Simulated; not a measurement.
# O on a two-dimensional sheet of TaO₂ of the 1T type: a line through an energy map

One line of a two-coordinate grid on O on a two-dimensional sheet of TaO₂ of the 1T type (3 atoms of substrate and one adsorbate in a 1 × 1 cell): height of O4 above the plane of O2 is varied, at position of O4 along the long diagonal of the hexagonal surface cell, from above O2 = 4.08 Å.

Method: DFT PBE+D3(BJ), scalar-relativistic, plane waves, PAW.

25 further runs of the same task are left out: 25 set aside as unsound or not needed.

### Step 1. Starting point

It takes space group Cm (No. 8, monoclinic). The conventional cell has a = 5.246 Å, b = 3.029 Å, c = 19.254 Å, α = 90.00°, β = 90.00°, γ = 90.00°. Around Ta (site symmetry m) lie 7 O at 2.08 to 2.31 Å. O (site symmetry m) has 1 O at 1.61 Å and 3 Ta at 2.08 Å as nearest neighbours. O (site symmetry m) has 3 Ta at 2.08 Å as nearest neighbours. O (site symmetry m) is surrounded by 3 O at 1.61 to 2.38 Å and 1 Ta at 2.31 Å.

Structure file:

```cif
data_structure
_symmetry_space_group_name_H-M 'P 1'
_symmetry_Int_Tables_number 1
_cell_length_a 3.0291
_cell_length_b 3.0291
_cell_length_c 19.2536
_cell_angle_alpha 90.000
_cell_angle_beta 90.000
_cell_angle_gamma 120.000
_cell_volume 152.99
loop_
_atom_site_label
_atom_site_type_symbol
_atom_site_fract_x
_atom_site_fract_y
_atom_site_fract_z
_atom_site_occupancy
Ta1 Ta 0.00000 0.00000 0.26628 1
O1 O 0.33333 0.66667 0.32480 1
O2 O 0.66667 0.33333 0.20775 1
O3 O 0.11111 0.88889 0.38245 1
```

This is the geometry of the first run shown, built on a cell relaxed beforehand with the same method.

### Step 2. Plan of the line

Atoms count from 1 in the order of the input.

O is moved along a line over the surface and along the normal, above a rigid substrate.

The axes are (1) position of O4 along the long diagonal of the hexagonal surface cell, from above O2: 9 values from 0.00 to 4.66 Å, periodic; (2) height of O4 above the plane of O2: 8 values from 0.01 to 3.07 Å.

Nothing else is relaxed. Points are written as (first, second).

### Step 3. Point (4.08 Å, 1.11 Å)

A dipole layer in the vacuum cancels the field that periodic copies would set up if the slab's two faces differ.

File input.yaml:

```yaml
crystal:
  lattice:
    - [3.0290624782, 0.0, 0.0]
    - [-1.5145312391, 2.6232450558, 0.0]
    - [0.0, 0.0, 19.2535936247]
  atoms:
    - { symbol: Ta, position: [0.0, 0.0, 0.266277398] }
    - { symbol: O, position: [0.3333333333, 0.6666666667, 0.324801372] }
    - { symbol: O, position: [0.6666666667, 0.3333333333, 0.207753424] }
    - { symbol: O, position: [1.1111111111, -0.1111111111, 0.3824529471], spin: 2.0 }
basis:
  ecutwfc: 420
kpoints:
  mp_grid: { grid: [9, 9, 1] }
hamiltonian:
  xc: pbe
  dispersion: d3bj
scf:
  occupations: { method: gaussian, width: 0.1 }
output:
  forces: true
  eigenvalues: true
  populations: true
magnetization:
  spin_polarized: true
efield:
  axis: 3
  dipole_correction: true
  ramp_width: 0.04
```

Started as:

```
$ dft run input.yaml --threads 1 --pin off --max-ram 3072MiB --backend cpu --events-out ev --progress --plain --runs-dir out
```

What it wrote (excerpt; [...] marks lines left out):

```text
Warning: RAYON_NUM_THREADS=1 ignored (pool sized by the plan → 1); use --threads N
[...]
Pseudopotentials: kind: paw
Pseudopotential: Ta, paw, valence charge 13, recommended cutoff 420 eV (normal), Ta.paw
Pseudopotential: O, paw, valence charge 6, recommended cutoff 420 eV (normal), O.paw
Functional definition: PBE
[...]
Crystal: 4 atoms, lattice volume = 152.989 Å³
Basis set: ecut = 420 eV, 2957 PW (Γ), exchange–correlation on 48×48×270 points (8 copies of the dense FFT grid, shifted against one another)
Bands: 21, of which v1, the nominal top of the filled ones, is band 16 counted from 1 (15 counted from 0)
Symmetry: 2 space group operations
k-points: 25 of 81 (time reversal used)
[...]
Starting moments: Σ|m| = 2 μB on 1 of 4 sites
[...]
SCF iter   1: F=—  HF=-11633.815854 eV  |F-HF|=—  |Δ(HF+E_count)|=         —  Δρ=6.51e-2 (↑4.93e-2 ↓6.51e-2)  dr2=1.30e1  dr2_m=1.91e0  M=0.357 μB ∫|m|=0.518 μB  β_m=0.36  ethr=3.10e-3  p=-0.000 e·Å  D=-2.14e-6 V/Å  ΔV_dip=0.00 eV  dr2_dipole=2.36e-1  V_vac-E_F(+/−)=6.16/6.16 eV  [...]
spin=Collinear: LDOS preconditioning applied to the charge; magnetization (m = ρ↑ − ρ↓) channel mixes plain (no charge-response kernel on spin).
[...]
density mixer auto → msr1: a metal under ldos (density of states about μ 1.08 of a free-electron gas's, 12 screened modes)
[...]
SCF iter  13: F=-11631.796363 eV  HF=-11631.796363 eV  |F-HF|=7.28e-12  |Δ(HF+E_count)|=  5.80e-10  Δρ=8.25e-8 (↑8.25e-8 ↓6.51e-8)  dr2=2.36e-11  dr2_m=3.28e-12  M=0.000 μB ∫|m|=0.000 μB  ethr=1.00e-12  p=-0.109 e·Å  D=-1.29e-1 V/Å  ΔV_dip=2.49 eV  dr2_dipole=6.09e-13  [...]
WARN: the starting moments were not kept: the SCF closed with an absolute magnetisation of 2.0e-6 μB, where they sum to 2 μB in size (1 site). That is at most 0.1 of that sum. Measured as dr2_m measures the in/out step, that magnetisation stands 1.9e-12 eV from none, at or under the [...]
SCF converged after 13 iterations
Magnetization: 0.0000 μB (15.5000 up, 15.5000 down)
Absolute magnetization: 0.0000 μB (∫|ρ↑−ρ↓|, with the PAW one-centre terms)
Spin contamination: 0.0000 ħ² per cell (⟨S²⟩ above its minimum at these occupations)
Per-site moments (μB) at R_I (Å): [(-7.92190887727219e-8, 0.8581663280192516), (-2.641495535617312e-7, 0.6640342661408742), (3.2790016341846765e-7, 0.8581663280192516), (3.270647126453182e-7, 0.6640342661408742)]
Free energy (F): -11631.796363 eV
[...]
E sigma→0 (E₀):  -11631.794620 eV
Entropy (-TS):   -0.003486 eV (-0.872 meV/atom)
Fermi energy:    -1.278169 eV
Dipole field:    D = -0.129157 V/Å  (p = -0.109198 e·Å, saw-weighted, corrected)
Work function:   Φ+ = 7.6214 eV   Φ− = 5.1347 eV
Levels:          The Fermi level and band energies are counted from a zero that moves with the ramp; work functions are not
[...]
--- Forces (eV/Å), atoms counted from 1 ---
  atom   1  Ta    -1.10195643     0.63621484     2.97564062
  atom   2  O     -0.74775171     0.43171465    -1.24104859
  atom   3  O      1.06177117    -0.61301387     0.16622637
  atom   4  O      0.78793687    -0.45491556    -1.90082477
[...]
--- Band table (eV; the first three rows and the last of 50) ---
[... band rows left out ...]
[...]
--- Löwdin populations: 4 sites ---
  site symbol       q [e]    m [muB]
     0     Ta     11.6566    -0.0000
     1      O      6.2897    -0.0000
     2      O      6.6353     0.0000
     3      O      6.2626     0.0000
  spilling = 0.005025 (of n_electrons = 31.000000)
```

Wall time 12 s (1 thread of Intel Xeon 6975P-C (Granite Rapids), shared host); peak memory 0.51 GiB.

Read from this run: work function 7.62 eV (top face), 5.13 eV (bottom face); dipole along +c -0.109 e·Å per cell.

### Step 4. Variant: ecutwfc 250 eV

input.yaml: that of step 3 with these lines changed.

```diff
@@ -11,3 +11,3 @@
 basis:
-  ecutwfc: 420
+  ecutwfc: "250 eV"
 kpoints:
@@ -22,3 +22,2 @@
   eigenvalues: true
-  populations: true
 magnetization:
```

Started as:

```
$ dft run input.yaml --threads 1 --pin off --max-ram 3072MiB --backend cpu --events-out ev --progress --plain --runs-dir out
```

What it wrote (excerpt; [...] marks lines left out):

```text
Warning: basis.ecutwfc = 250 eV is below the records' recommended 420 eV, and the density's cutoff is lower with it unless basis.ecutrho_ratio is high enough to keep the records' density cutoff: compare with a run at a higher cutoff
Warning: RAYON_NUM_THREADS=1 ignored (pool sized by the plan → 1); use --threads N
[...]
Pseudopotentials: kind: paw
Pseudopotential: Ta, paw, valence charge 13, recommended cutoff 420 eV (normal), Ta.paw
Pseudopotential: O, paw, valence charge 6, recommended cutoff 420 eV (normal), O.paw
Functional definition: PBE
[...]
Crystal: 4 atoms, lattice volume = 152.989 Å³
Basis set: ecut = 250 eV, 1345 PW (Γ), exchange–correlation on 32×32×200 points (8 copies of the dense FFT grid, shifted against one another)
Bands: 21, of which v1, the nominal top of the filled ones, is band 16 counted from 1 (15 counted from 0)
Symmetry: 2 space group operations
k-points: 25 of 81 (time reversal used)
[...]
Starting moments: Σ|m| = 2 μB on 1 of 4 sites
[...]
SCF iter   1: F=—  HF=-11627.447794 eV  |F-HF|=—  |Δ(HF+E_count)|=         —  Δρ=5.42e-2 (↑5.42e-2 ↓5.26e-2)  dr2=7.44e0  dr2_m=2.09e0  M=0.267 μB ∫|m|=0.458 μB  β_m=0.35  ethr=3.10e-3  p=-0.000 e·Å  D=-3.22e-8 V/Å  ΔV_dip=0.00 eV  dr2_dipole=1.18e-3  V_vac-E_F(+/−)=5.70/5.70 eV  [...]
WARN: efield: at this solve's end the planar-averaged density reaches 4.31e-5 e/Å³ inside the ramp window [0.7232, 0.8670] (bound 1e-5 e/Å³), and -2.29e-5 e/Å³ on another of its planes; by the running means of the window's planes the mean density over a ramp is at most 2.07e-5 e/Å³, which [...]
WARN: the starting moments were not kept: the SCF closed with an absolute magnetisation of 3.1e-6 μB, where they sum to 2 μB in size (1 site). That is at most 0.1 of that sum. Measured as dr2_m measures the in/out step, that magnetisation stands 1.6e-12 eV from none, at or under the [...]
SCF converged after 13 iterations
Magnetization: -0.0000 μB (15.5000 up, 15.5000 down)
Absolute magnetization: 0.0000 μB (∫|ρ↑−ρ↓|, with the PAW one-centre terms)
Spin contamination: 0.0000 ħ² per cell (⟨S²⟩ above its minimum at these occupations)
Per-site moments (μB) at R_I (Å): [(-7.118483886257651e-7, 0.8581663280192516), (3.601432788120983e-7, 0.6640342661408742), (2.1159759312860715e-7, 0.8581663280192516), (2.739265293547228e-7, 0.6640342661408742)]
Free energy (F): -11626.348608 eV
[...]
E sigma→0 (E₀):  -11626.346953 eV
Entropy (-TS):   -0.003310 eV (-0.828 meV/atom)
Fermi energy:    -1.275298 eV
Dipole field:    D = -0.127875 V/Å  (p = -0.108114 e·Å, saw-weighted, corrected)
Work function:   Φ+ = 7.6371 eV   Φ− = 5.1754 eV
Levels:          The Fermi level and band energies are counted from a zero that moves with the ramp; work functions are not
[...]
--- Forces (eV/Å), atoms counted from 1 ---
  atom   1  Ta    -1.11852422     0.64578026     2.88133064
  atom   2  O     -0.73627736     0.42508993    -1.49476051
  atom   3  O      1.08617943    -0.62710598     0.36495200
  atom   4  O      0.76861991    -0.44376291    -1.75133730
[...]
--- Band table (eV; the first three rows and the last of 50) ---
[... band rows left out ...]
[...]
```

Wall time 5.2 s (1 thread of Intel Xeon 6975P-C (Granite Rapids), shared host); peak memory 0.42 GiB.

| run | ending | energy change | gap (eV) | force (eV/Å) | cycles | time |
| --- | --- | --- | --- | --- | --- | --- |
| step 3 | converged | 0 | 0.00 | 3.24 | 13 | 12 s |
| variant | converged | +1.36 eV/atom | 0.00 | 3.16 | 13 | 5.2 s |

Changing the cutoff moves the energy by +1.36 eV/atom, and the largest force goes from 3.24 to 3.16 eV/Å. The lower cutoff gives the higher energy: the smaller basis describes the state less well. The log warns that the cutoff is under what these potentials recommend, so the shift is basis error. Cost: 5.2 s against 12 s. The variant is not converged in its settings.

### Step 5. Grid point (4.08 Å, 1.47 Å)

input.yaml: that of step 3 with these lines changed.

```diff
@@ -9,3 +9,3 @@
     - { symbol: O, position: [0.6666666667, 0.3333333333, 0.207753424] }
-    - { symbol: O, position: [1.1111111111, -0.1111111111, 0.3824529471], spin: 2.0 }
+    - { symbol: O, position: [1.1111111111, -0.1111111111, 0.4011507553], spin: 2.0 }
 basis:
```

Started as:

```
$ dft run input.yaml --threads 1 --pin off --max-ram 3072MiB --backend cpu --events-out ev --progress --plain --runs-dir out
```

What it wrote (excerpt; [...] marks lines left out):

```text
Warning: RAYON_NUM_THREADS=1 ignored (pool sized by the plan → 1); use --threads N
[...]
Pseudopotentials: kind: paw
Pseudopotential: Ta, paw, valence charge 13, recommended cutoff 420 eV (normal), Ta.paw
Pseudopotential: O, paw, valence charge 6, recommended cutoff 420 eV (normal), O.paw
Functional definition: PBE
[...]
Crystal: 4 atoms, lattice volume = 152.989 Å³
Basis set: ecut = 420 eV, 2957 PW (Γ), exchange–correlation on 48×48×270 points (8 copies of the dense FFT grid, shifted against one another)
Bands: 21, of which v1, the nominal top of the filled ones, is band 16 counted from 1 (15 counted from 0)
Symmetry: 2 space group operations
k-points: 25 of 81 (time reversal used)
[...]
Starting moments: Σ|m| = 2 μB on 1 of 4 sites
[...]
Free energy (F): -11631.550317 eV
[...]
E sigma→0 (E₀):  -11631.546136 eV
Entropy (-TS):   -0.008361 eV (-2.090 meV/atom)
Fermi energy:    -1.323566 eV
Dipole field:    D = -0.155212 V/Å  (p = -0.131227 e·Å, saw-weighted, corrected)
Work function:   Φ+ = 7.9340 eV   Φ− = 4.9456 eV
Levels:          The Fermi level and band energies are counted from a zero that moves with the ramp; work functions are not
[...]
--- Forces (eV/Å), atoms counted from 1 ---
  atom   1  Ta    -0.35508165     0.20500649     2.31443728
  atom   2  O      0.69115449    -0.39903823    -2.93040868
  atom   3  O      0.40095563    -0.23149184     0.23794713
  atom   4  O     -0.73704022     0.42553037     0.37806474
[...]
--- Band table (eV; the first three rows and the last of 50) ---
[... band rows left out ...]
[...]
--- Löwdin populations: 4 sites ---
  site symbol       q [e]    m [muB]
     0     Ta     11.6030    -0.3046
     1      O      6.4459     0.0501
     2      O      6.6327    -0.0196
     3      O      6.1688     1.4766
  spilling = 0.004824 (of n_electrons = 31.000000)
```

Run time: 15 s. Hardware: 1 thread of Intel Xeon 6975P-C (Granite Rapids), shared host; peak memory 0.49 GiB.

Read from this run: work function 7.93 eV (top face), 4.95 eV (bottom face); dipole along +c -0.131 e·Å per cell.

[end of part 1 of 2]
